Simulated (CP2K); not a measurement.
**CHClFNOSi (SMILES O=C=N[SiH](F)Cl) at AM1**

Aim: the vertical ionisation energy of CHClFNOSi at AM1, from 2 runs. 

Program for the calculation: CP2K 2026.2.

4 further runs of the same task are left out: 3 that didn't finish, 1 set aside as unsound or not needed. Runs told in other sessions of the task aren't counted.

## (1) The structure to begin with

CHClFNOSi: 7 atoms, total charge 0, spin state singlet. SMILES: `O=C=N[SiH](F)Cl`. The shape is that of a PBE0-D4/def2-TZVP optimisation. This is one conformer, not always the lowest.

Bond lengths: O1–C2 1.159 Å, C2–N3 1.198 Å, N3–Si4 1.686 Å, Si4–F5 1.581 Å, Si4–Cl6 2.029 Å, Si4–H7 1.466 Å. Angles: O1–C2–N3 177.6°, C2–N3–Si4 156.6°, N3–Si4–F5 108.1°, N3–Si4–Cl6 110.5°, F5–Si4–Cl6 108.3°, N3–Si4–H7 110.6°, F5–Si4–H7 109.0°, Cl6–Si4–H7 110.3°.

## (2) A single-point energy at AM1

molecule.xyz reads:

```xyz
7

O      0.815200    -2.357500     1.658700
C      0.512200    -1.559700     0.874600
N      0.199300    -0.771000     0.028300
Si    -0.274200     0.722000    -0.596700
F      0.917700     1.292700    -1.464400
Cl    -0.652900     2.033600     0.904000
H     -1.456100     0.571700    -1.450200
```

calc.inp reads:

```
&global
 project_name calc
 run_type ENERGY
 print_level MEDIUM
&end global

&force_eval
 method QS
 &dft
  &qs
   method AM1
   eps_default 1.0E-10
   &se
    &coulomb
     cutoff [angstrom] 50
     rc_range [angstrom] 0
    &end coulomb
    &exchange
     cutoff [angstrom] 50
     rc_range [angstrom] 0
    &end exchange
   &end se
  &end qs
  &poisson
   periodic NONE
   poisson_solver ANALYTIC
  &end poisson
  &scf
   scf_guess ATOMIC
   eps_scf 1.0E-07
   max_scf 80
   added_mos 4
   &diagonalization
    algorithm STANDARD
   &end diagonalization
   &mixing
    method DIRECT_P_MIXING
    alpha 0.4
   &end mixing
  &end scf
  &print
   &moments
    periodic F
    reference COM
    max_moment 1
   &end moments
   &mo ON
    energies T
    occupation_numbers T
    ndigits 6
    &each
     qs_scf 0
    &end each
    add_last NUMERIC
   &end mo
   &hirshfeld OFF
   &end hirshfeld
  &end print
 &end dft
 &subsys
  &cell
   abc 18.4 20.4 19.1
   periodic NONE
  &end cell
  &topology
   coord_file_name molecule.xyz
   coord_file_format XYZ
   &center_coordinates
   &end center_coordinates
  &end topology
 &end subsys
&end force_eval
```

Run with:

```sh
$ OMP_NUM_THREADS=1 cp2k.psmp -i calc.inp > calc.out 2>&1
```

The log of the run (excerpt; [...] marks lines left out):

```text
CP2K| version string:                                       CP2K version 2026.2
[...]
 GLOBAL| Method name                                                        CP2K
[...]
 GLOBAL| Run type                                                         ENERGY
[...]
                             - Atoms:                                          7
[...]
                             - Spherical basis functions:                     25
[...]
 Number of electrons:                                                         34
[...]
     1 P_Mix/Diag. 0.40E+00    0.0     0.64487151       -52.9816767924 -5.30E+01
[...]
    19 DIIS/Diag.  0.49E-07    0.0     0.00000006       -59.3762531673 -1.28E-13
  *** SCF run converged in    19 steps ***
  Core-core repulsion energy [eV]:                           2463.04198627624919
  Core Hamiltonian energy [eV]:                             -2693.19961809811821
  Two-electron integral energy [eV]:                        -2771.10477015580136
  Electronic energy [eV]:                                   -4078.75200317601866
  Total energy [eV]:                                        -1615.71001689976924
  Atomic reference energy [eV]:                              1608.13946146957892
  Heat of formation [kcal/mol]:                              -174.58116944397790
[...]
 SE_DIPOLE| Moment [Debye]          0.85766497       0.36422735       1.01156752
 SE_DIPOLE| Derivative [a.u.]       0.00000000       0.00000000       0.00000000
 ENERGY| Total FORCE_EVAL ( QS ) energy [hartree]            -59.376253167311113
[...]
```

It took 0.22 s on 1 thread of Arm Neoverse V2, shared host.

## (3) The doublet cation

molecule.xyz is that of step 2.

run.inp reads:

```
&FORCE_EVAL
   METHOD Quickstep
   &DFT
      CHARGE 1
      MULTIPLICITY 2
      UKS T
      &QS
         METHOD AM1
         EPS_DEFAULT 1.0E-10
         &SE
            &COULOMB
               CUTOFF [angstrom] 50
               RC_RANGE [angstrom] 0
            &END
            &EXCHANGE
               CUTOFF [angstrom] 50
               RC_RANGE [angstrom] 0
            &END
         &END
      &END
      # cluster boundary conditions
      &POISSON
         PERIODIC NONE
         POISSON_SOLVER ANALYTIC
      &END
      &SCF
         SCF_GUESS ATOMIC
         EPS_SCF 1.0E-07
         MAX_SCF 40
         &OT
            MINIMIZER CG
            PRECONDITIONER FULL_SINGLE_INVERSE
         &END
         &OUTER_SCF
            EPS_SCF 1.0E-07
            MAX_SCF 10
         &END
      &END
      &PRINT
         &MOMENTS
            PERIODIC F
            REFERENCE COM
            MAX_MOMENT 1
         &END
         &MO_CUBES
            NLUMO 3
            NHOMO -1
            WRITE_CUBE F
         &END
         &HIRSHFELD OFF
         &END
      &END
   &END
   # atoms, cell and kinds
   &SUBSYS
      &CELL
         ABC 18.4 20.4 19.1
         PERIODIC NONE
      &END
      &TOPOLOGY
         COORD_FILE_NAME molecule.xyz
         COORD_FILE_FORMAT XYZ
         &CENTER_COORDINATES
         &END
      &END
   &END
&END
&GLOBAL
   PROJECT run
   RUN_TYPE ENERGY
   PRINT_LEVEL MEDIUM
&END
```

Run with:

```sh
$ OMP_NUM_THREADS=1 cp2k.psmp -i run.inp -o run.out
```

The log of the run (excerpt; [...] marks lines left out):

```text
CP2K| version string:                                       CP2K version 2026.2
[...]
 GLOBAL| Method name                                                        CP2K
[...]
 GLOBAL| Run type                                                         ENERGY
[...]
                             - Atoms:                                          7
[...]
                             - Spherical basis functions:                     25
[...]
 Number of electrons:                                                         17
[...]
     1 OT CG       0.80E-01    0.0     0.18659353       -52.7152547605 -5.27E+01
[...]
    12 OT CG       0.49E+00    0.0     0.00000010       -58.9691494380 -3.33E-12
  *** SCF run converged in    12 steps ***
  Core-core repulsion energy [eV]:                           2463.04198627624919
  Core Hamiltonian energy [eV]:                             -2628.13445337875646
  Two-electron integral energy [eV]:                        -2879.07938789806622
  Electronic energy [eV]:                                   -4067.67414732778980
  Total energy [eV]:                                        -1604.63216105154038
  Atomic reference energy [eV]:                              1608.13946146957892
  Heat of formation [kcal/mol]:                                80.88027545914970
[...]
 SE_DIPOLE| Moment [Debye]          0.68815898       5.82040086      -0.08650627
 SE_DIPOLE| Derivative [a.u.]       0.00000000       0.00000000       0.00000000
 *** WARNING in qs_scf_post_se.F:140 :: Printing of MO cube files not ***
 *** implemented for Semi-Empirical method.                           ***
 ENERGY| Total FORCE_EVAL ( QS ) energy [hartree]            -58.969149437981308
[...]
```

Wall time 1.5 s (1 thread of Arm Neoverse V2, shared host).

## (4) Outcome

At AM1:

| quantity | value |
| --- | --- |
| singlet CHClFNOSi: total energy | -59.37625 Eh |
| singlet CHClFNOSi: dipole moment | 1.38 D |
| singlet CHClFNOSi: HOMO energy | -11.54 eV |
| singlet CHClFNOSi: LUMO energy | -0.65 eV |
| singlet CHClFNOSi: HOMO–LUMO gap | 10.90 eV |
| singlet CHClFNOSi: heat of formation | -174.6 kcal/mol |
| doublet cation: total energy | -58.96915 Eh |
| doublet cation: heat of formation | 80.9 kcal/mol |
| vertical ionisation energy (to the doublet cation) | 11.078 eV |

The vertical ionisation energy comes to 11.08 eV (255 kcal/mol).
